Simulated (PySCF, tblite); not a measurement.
# CH₇B₂GeO radical: geometry, infrared bands and EPR parameters

Aim: predict the infrared bands and EPR parameters of CH₇B₂GeO radical (`[BH]CB[O][GeH3]`).

Computed with tblite 0.8.0 and PySCF 2.14.0, with density-fitted response routines of our own, on a single molecule in the gas phase. Atoms count from 0, in the outputs and in this text.

**1. The starting structure**

12 atoms, charge 0, multiplicity 2; geometry from: force field or distance geometry start.

Bonds of the start (Å): B0–C1 1.58, C1–B2 1.61, B2–O3 1.47, O3–Ge4 1.79, B0–H5 1.18, C1–H6 1.10, C1–H7 1.11, B2–H8 1.18, Ge4–H9 1.55, Ge4–H10 1.56, Ge4–H11 1.55.

**2. Relaxing the molecule with GFN2-xTB**

What the job is given:

```
{"job": {"kind": "relax", "xc": "GFN2-xTB", "basis": "xTB"}, "charge": 0, "multiplicity": 2}
B     -2.788500     0.324100     0.281700
C     -1.417500    -0.184900    -0.305300
B     -0.212700     0.264600     0.657900
O      0.808600     1.187400     0.151900
Ge     2.125700     0.120800    -0.430400
H     -3.173900    -0.022600     1.346200
H     -1.262600     0.236200    -1.314500
H     -1.421200    -1.292200    -0.356100
H     -0.192600    -0.091400     1.783200
H      3.274800     1.001700    -0.980700
H      1.596100    -0.785900    -1.582000
H      2.665000    -0.758400     0.722100
```

Started as:

```
> OMP_NUM_THREADS=1 python probes_run.py task.json out
```

This one command runs all jobs of the session in turn.

Standard output:

```text
step      E/eV     max force
  0    -383.39547    2.627
  1    -383.54833    1.732
  2    -383.65988    1.667
  3    -383.70394    0.734
  4    -383.74165    0.325
  5    -383.75041    0.310
  6    -383.77792    0.365
  7    -383.78686    0.342
  8    -383.80086    0.322
  9    -383.81261    0.332
 10    -383.82668    0.339
 11    -383.83791    0.393
 12    -383.85033    0.377
 13    -383.86622    0.315
 14    -383.88592    0.426
 15    -383.90613    0.383
 16    -383.92611    0.352
 17    -383.94502    0.395
 18    -383.96266    0.341
 19    -383.98135    0.370
 20    -383.99737    0.315
 21    -384.00823    0.292
 22    -384.01601    0.332
 23    -384.02560    0.495
 24    -384.03618    0.393
 25    -384.05139    0.206
 26    -384.05497    0.191
 27    -384.05821    0.112
 28    -384.05928    0.085
 29    -384.06085    0.107
 30    -384.06216    0.111
 31    -384.06346    0.118
 32    -384.06464    0.136
 33    -384.06631    0.137
 34    -384.06904    0.163
 35    -384.07289    0.179
 36    -384.07620    0.138
 37    -384.07801    0.131
 38    -384.07923    0.161
 39    -384.08059    0.139
 40    -384.08390    0.170
 41    -384.08920    0.196
 42    -384.09554    0.260
 43    -384.10227    0.256
 44    -384.10943    0.220
 45    -384.11574    0.230
 46    -384.12276    0.214
 47    -384.12835    0.244
 48    -384.13242    0.363
 49    -384.13876    0.194
 50    -384.14376    0.095
 51    -384.14727    0.112
 52    -384.14942    0.110
 53    -384.15094    0.104
 54    -384.15209    0.092
 55    -384.15331    0.093
 56    -384.15452    0.096
 57    -384.15547    0.084
 58    -384.15621    0.085
 59    -384.15693    0.082
 60    -384.15782    0.090
 61    -384.15882    0.094
 62    -384.15969    0.067
 63    -384.16044    0.067
 64    -384.16131    0.076
 65    -384.16276    0.102
 66    -384.16528    0.169
 67    -384.16898    0.201
 68    -384.17333    0.204
 69    -384.17664    0.162
 70    -384.17851    0.176
 71    -384.18062    0.191
 72    -384.18348    0.148
 73    -384.18723    0.171
 74    -384.19536    0.201
 75    -384.19654    0.427
 76    -384.20378    0.220
 77    -384.20749    0.153
 78    -384.21222    0.170
 79    -384.21515    0.152
 80    -384.21774    0.134
 81    -384.22068    0.185
 82    -384.22458    0.268
 83    -384.22938    0.165
 84    -384.23483    0.227
 85    -384.23629    0.158
 86    -384.23767    0.108
 87    -384.24124    0.118
 88    -384.24338    0.125
 89    -384.24544    0.140
 90    -384.24742    0.152
 91    -384.24965    0.131
 92    -384.25188    0.101
 93    -384.25257    0.092
 94    -384.25343    0.077
 95    -384.25455    0.073
 96    -384.25587    0.080
 97    -384.25693    0.076
 98    -384.25769    0.102
 99    -384.25852    0.062
100    -384.25941    0.074
101    -384.26104    0.106
102    -384.26285    0.107
103    -384.26169    0.346
104    -384.26528    0.148
105    -384.26668    0.127
106    -384.26824    0.245
107    -384.27009    0.159
108    -384.27399    0.179
109    -384.27661    0.101
110    -384.27820    0.172
111    -384.28090    0.144
112    -384.28259    0.078
113    -384.28420    0.126
114    -384.28513    0.138
115    -384.28651    0.108
116    -384.28814    0.105
117    -384.28909    0.136
118    -384.28994    0.108
119    -384.29064    0.067
120    -384.29142    0.059
121    -384.29206    0.066
122    -384.29274    0.112
123    -384.29348    0.100
124    -384.29464    0.088
125    -384.29715    0.155
126    -384.30240    0.286
127    -384.31184    0.454
128    -384.32268    0.589
129    -384.33950    0.282
130    -384.34771    0.249
131    -384.31794    0.489
132    -384.35343    0.209
133    -384.35318    0.149
134    -384.35696    0.083
135    -384.35752    0.071
136    -384.35805    0.071
137    -384.35846    0.075
138    -384.35896    0.068
139    -384.35956    0.065
140    -384.36021    0.056
141    -384.36065    0.050
142    -384.36092    0.037
143    -384.36119    0.047
144    -384.36150    0.047
145    -384.36184    0.057
146    -384.36213    0.053
147    -384.36236    0.047
148    -384.36257    0.057
149    -384.36284    0.055
150    -384.36323    0.077
151    -384.36373    0.095
152    -384.36433    0.081
153    -384.36480    0.051
154    -384.36510    0.033
155    -384.36528    0.030
156    -384.36537    0.026
157    -384.36543    0.021
158    -384.36548    0.019
159    -384.36553    0.019
160    -384.36561    0.022
161    -384.36575    0.029
162    -384.36587    0.025
163    -384.36598    0.018
164    -384.36607    0.015
165    -384.36613    0.012
166    -384.36616    0.010
167    -384.36617    0.008
```

Along the way: (not every step is listed)

```csv
step,energy from step 0 (eV),largest force (eV/Å)
0,0.0000,2.6274
1,-0.1529,1.7316
2,-0.2644,1.6669
3,-0.3085,0.7337
4,-0.3462,0.3248
5,-0.3549,0.3098
6,-0.3825,0.3651
7,-0.3914,0.3424
8,-0.4054,0.3217
23,-0.6301,0.4953
38,-0.6838,0.1606
53,-0.7555,0.1045
68,-0.7779,0.2039
83,-0.8339,0.1649
98,-0.8622,0.1025
113,-0.8887,0.1261
128,-0.9272,0.5892
143,-0.9657,0.0467
158,-0.9700,0.0191
162,-0.9704,0.0254
163,-0.9705,0.0179
164,-0.9706,0.0152
165,-0.9707,0.0121
166,-0.9707,0.0103
167,-0.9707,0.0082
```

Distances of close pairs at the start and the end, largest changes first:

```csv
bond,before (Å),after (Å),change (Å)
B2–O3,1.467,1.313,-0.153
B0–C1,1.576,1.516,-0.060
Ge4–H10,1.558,1.521,-0.038
O3–Ge4,1.792,1.827,+0.035
Ge4–H9,1.549,1.516,-0.033
C1–B2,1.607,1.630,+0.023
B0–H5,1.184,1.162,-0.022
Ge4–H11,1.547,1.528,-0.018
```

The next job starts from the end point, and lists it.

**3. Harmonic vibrations with GFN2-xTB**

What the job is given:

```
{"job": {"kind": "ir", "xc": "GFN2-xTB", "basis": "xTB"}, "charge": 0, "multiplicity": 2}
B     -1.053105     0.646985    -0.638533
C     -1.401949    -0.598008     0.152256
B     -0.222584    -0.597464     1.276883
O      0.993736    -0.238021     0.936665
Ge     1.523026     0.456911    -0.668206
H     -1.577107     1.682360    -0.705502
H     -1.199518    -1.543556    -0.357677
H     -2.407799    -0.659969     0.571197
H     -0.434291    -0.954150     2.378352
H      1.418528     1.968281    -0.719938
H      1.355584    -0.426470    -1.894849
H      3.006677     0.262415    -0.356677
```

Standard output:

```text
mode    cm-1     km/mol
  1      78.2     32.83
  2      93.1      0.13
  3     209.0      1.31
  4     214.6      0.49
  5     274.7      1.16
  6     357.4      7.71
  7     459.8     71.96
  8     487.3     67.07
  9     530.8    100.78
 10     577.2      2.17
 11     640.2     62.93
 12     663.2    190.87
 13     691.8     13.55
 14     805.5     47.74
 15     825.6    204.48
 16     846.7    127.96
 17     935.6    126.49
 18     978.5    220.84
 19    1027.8    101.57
 20    1082.7     82.33
 21    1117.2     43.09
 22    1324.9    312.33
 23    1437.6      7.75
 24    1714.7    184.03
 25    1832.8    353.09
 26    1865.7    491.53
 27    2559.0    205.11
 28    2685.8    118.08
 29    2933.9     28.59
 30    2955.9     35.53
```

Which atoms move in the most intense modes:

```csv
cm⁻¹,km/mol,atoms
663,190.9,"H10 27 %, H9 26 %, H11 18 %, H8 10 %"
826,204.5,"H11 52 %, H10 17 %, H9 17 %"
978,220.8,"H11 47 %, H9 25 %, H10 25 %"
1325,312.3,"B2 57 %, O3 33 %"
1715,184.0,"H10 61 %, H9 36 %"
1833,353.1,H11 96 %
1866,491.5,"H9 62 %, H10 35 %"
2559,205.1,H8 92 %
```

**4. EPR parameters: B3LYP/def2-TZVP-core+pcH-1**

Same as in step 3 but for these lines:

```diff
@@ -1,2 +1,2 @@
-{"job": {"kind": "ir", "xc": "GFN2-xTB", "basis": "xTB"}, "charge": 0, "multiplicity": 2}
+{"job": {"kind": "epr", "basis": "pcH-1"}, "charge": 0, "multiplicity": 2}
 B     -1.053105     0.646985    -0.638533
```

Level: UKS B3LYP, def2-TZVP-core on Ge, pcH-1 on B C H O, non-relativistic, mean-field spin-orbit, GIAO.

Standard output:

```text
UKS, coarse grid
  cycle   1  E = -2244.08977201  |g| = 1.44e+00
  cycle   2  E = -2243.47559873  |g| = 1.57e+00
  cycle   3  E = -2244.10001807  |g| = 7.21e-01
  cycle   4  E = -2244.27583588  |g| = 1.89e-01
  cycle   5  E = -2244.28240297  |g| = 6.31e-02
  cycle   6  E = -2244.28366917  |g| = 1.06e-02
  cycle   7  E = -2244.28372776  |g| = 3.71e-03
  cycle   8  E = -2244.28373507  |g| = 9.34e-04
UKS, final grid
  cycle   1  E = -2244.28370458  |g| = 7.64e-04
  cycle   2  E = -2244.28370448  |g| = 1.15e-03
  cycle   3  E = -2244.28370495  |g| = 2.12e-04
  cycle   4  E = -2244.28370498  |g| = 8.81e-05
  cycle   5  E = -2244.28370501  |g| = 3.23e-05
  cycle   6  E = -2244.28370501  |g| = 1.44e-05
E = -2244.28370501 Eh   <S^2> = 0.7530 (exact 0.7500)
g shifts (ppm)      1          2          3
  rmc          -121       -121       -121
  gc             26         17         28
  oz_so        -758        864       2608
  total        -853        760       2516
hyperfine (MHz)  atom isotope    a_iso     a_fc   dipolar eigenvalues
    0   11B     265.28     265.34    -38.89    -38.29     77.18
    1   13C       7.24       7.25     -5.32     -3.51      8.83
    2   11B       0.10       0.10     -1.72     -0.12      1.85
    3   17O     -14.24     -14.26    -14.91      7.24      7.67
    4  73Ge      30.16      30.50     -3.20      1.31      1.89
    5    1H      47.53      47.54    -17.10     -1.96     19.06
    6    1H      18.05      18.05     -4.93     -3.41      8.35
    7    1H      91.38      91.38     -4.57     -0.77      5.34
    8    1H       2.74       2.74     -1.67     -0.94      2.62
    9    1H     121.42     121.40     -4.21     -1.39      5.59
   10    1H     121.20     121.19     -4.09     -1.24      5.33
   11    1H     104.56     104.57     -1.27     -1.05      2.32
```

Wall time 2.1 min (1 thread of Arm Neoverse V1, shared host); peak memory 0.97 GiB.

Principal g values 2.00147, 2.00308, 2.00484; g(iso) = 2.00313, against 2.00232 for a free electron.

Hyperfine couplings; where a row names several nuclei, a(iso) is their mean (it holds for fast rotation or exchange) and the dipolar term the largest among them:

```csv
nuclei,isotope,a(iso) (MHz),"a(iso) (G, at g = 2.0023)",largest dipolar term (MHz)
B0,11B,265.3,94.7,77.2
"H9, H10, H11",1H,115.7,41.3,5.6
"H6, H7",1H,54.7,19.5,8.3
H5,1H,47.5,17.0,19.1
Ge4,73Ge,30.2,10.8,-3.2
O3,17O,-14.2,-5.1,-14.9
C1,13C,7.2,2.6,8.8
H8,1H,2.7,1.0,2.6
B2,11B,0.1,0.0,1.8
```

Mulliken spin populations:

```csv
atom,value (e)
B0,0.71
C1,-0.03
B2,-0.02
O3,0.03
Ge4,0.06
H5,0.01
H6,0.01
H7,0.04
H8,0.00
H9,0.06
H10,0.05
H11,0.06
```

In first order the couplings over 0.8 MHz of 11B, 1H give 192 distinct lines over 464.8 G, if the averaged nuclei exchange fast; the same motion can average rows kept apart here too.

Orbitals, density, ELF and potential are computed afterwards from the orbital file.

ELF in a plane through or near 6 of the atoms.

Ten even steps from ' ' (0.00) to '@' (1.00):
```
                                                        
                                                        
                                                        
                            --++++::                    
                        ..==##@@%%**..                  
                      ..==**%%@@@@++..                  
            ::==++--..--##%%--..--==::                  
            --++**++--==%%@@==##..##====####++          
            ::====::::==**%%--==%%%%**@@@@@@@@::        
        ....--::::**++..::..::**##==**@@@@@@@@==        
      ::**%%%%++::**++..--::..**%%%%##%%@@@@%%::        
    ::%%@@@@@@@@##..::##%%##**..::##==......            
    ::%%@@@@@@@@@@..==%%==**%%::--====..                
    ..**@@@@@@@@**  ==%%%%%%**::==@@@@**                
        ++%%@@%%    ::**##++..--##@@@@@@++..            
          ::--::      ----..  ..**@@@@@@++..            
                                ::****==                
                                                        
                                                        
                                                        
```
The map spans 10.9 Å across and 9.5 Å up, centred on the molecule. Atoms in the plane (x, y in Å): B0 (0.5, 1.3), B2 (0.8, -1.1), O3 (-0.5, -1.2), Ge4 (-1.7, 0.0), H7 (2.5, 0.4), H11 (-2.9, -1.0).

log10 of the density (e/Å³) in the same plane.

Ten even steps from ' ' (-4.0) to '@' (1.6):
```
                                                        
                              ..                        
                      ....::::::::::....                
                  ....::::----------::....              
          ....::::::::----==++++++==--::....            
        ..::::--------====++******++==--::::..          
      ..::::--========++++**####****++==----::..        
      ..::--==++++++++++++**%%@@##**++++++==--::..      
    ..::::--++++**************######******++==--..      
    ::::--==++**##@@@@****++****########****==--..      
  ..::--==++****##@@@@**********######****++==--..      
  ..::--==**####******############****++====--::        
  ..::--==++******++**##%%%%####%%****++----::..        
  ..::::==++++++++++++######**********++----::..        
    ..::::--====----==++++++++++++**++==--::..          
      ....::::::::::--============++====--::..          
            ..........::::::::::------::::..            
                            ....::::::....              
                                                        
                                                        
```
The map spans 10.9 Å across and 9.5 Å up, centred on the molecule. Atoms in the plane (x, y in Å): B0 (0.5, 1.3), B2 (0.8, -1.1), O3 (-0.5, -1.2), Ge4 (-1.7, 0.0), H7 (2.5, 0.4), H11 (-2.9, -1.0).

On the surface of density 0.002 e/bohr³ the electrostatic potential runs from -1.30 V near O3 to 1.52 V near B0.

The spin density lies nearest to B0 56 %; H5, H9, H10 about 7 % each.

**5. Results**

```
                                                                  quantity                  value
                                 strongest single infrared mode (GFN2-xTB)  1866 cm⁻¹, 492 km/mol
                                              zero-point energy (GFN2-xTB)          46.0 kcal/mol
                                                            g(iso) (B3LYP)                2.00313
                                                                      ⟨S²⟩     0.753 (exact 0.75)
                                        largest a(iso) (averaged by class)   11B on B0, 265.3 MHz
potential on the surface of density 0.002 e/bohr³, 1st and 99th percentile     -1.30 V and 1.52 V
```

The optimisation took 167 steps and gained 0.971 eV; among the close pairs (by a distance rule), B2–O3 changed most, from 1.467 to 1.313 Å. The frame itself reshapes: B0···Ge4 goes from 4.97 to 2.58 Å. All 30 modes are real, so the xTB geometry is a minimum. The strongest single mode, at 1866 cm⁻¹, moves mainly H9 and H10. Unscaled tight-binding wavenumbers are off by several per cent, some by more. Its intensities can rank the bands wrongly. B0 carries the largest spin population, 0.71 e. The isotropic g lies 0.8 ppt above the free-electron value. The hyperfine terms hold no scalar relativity, which the heavier nuclei need. These values are for one conformer; the search (at its own cheap level) found 2 more, at 0.02, 0.58 kcal/mol (those within 0.05 may be mirror or relabelled copies), and measured spectra average over such forms.
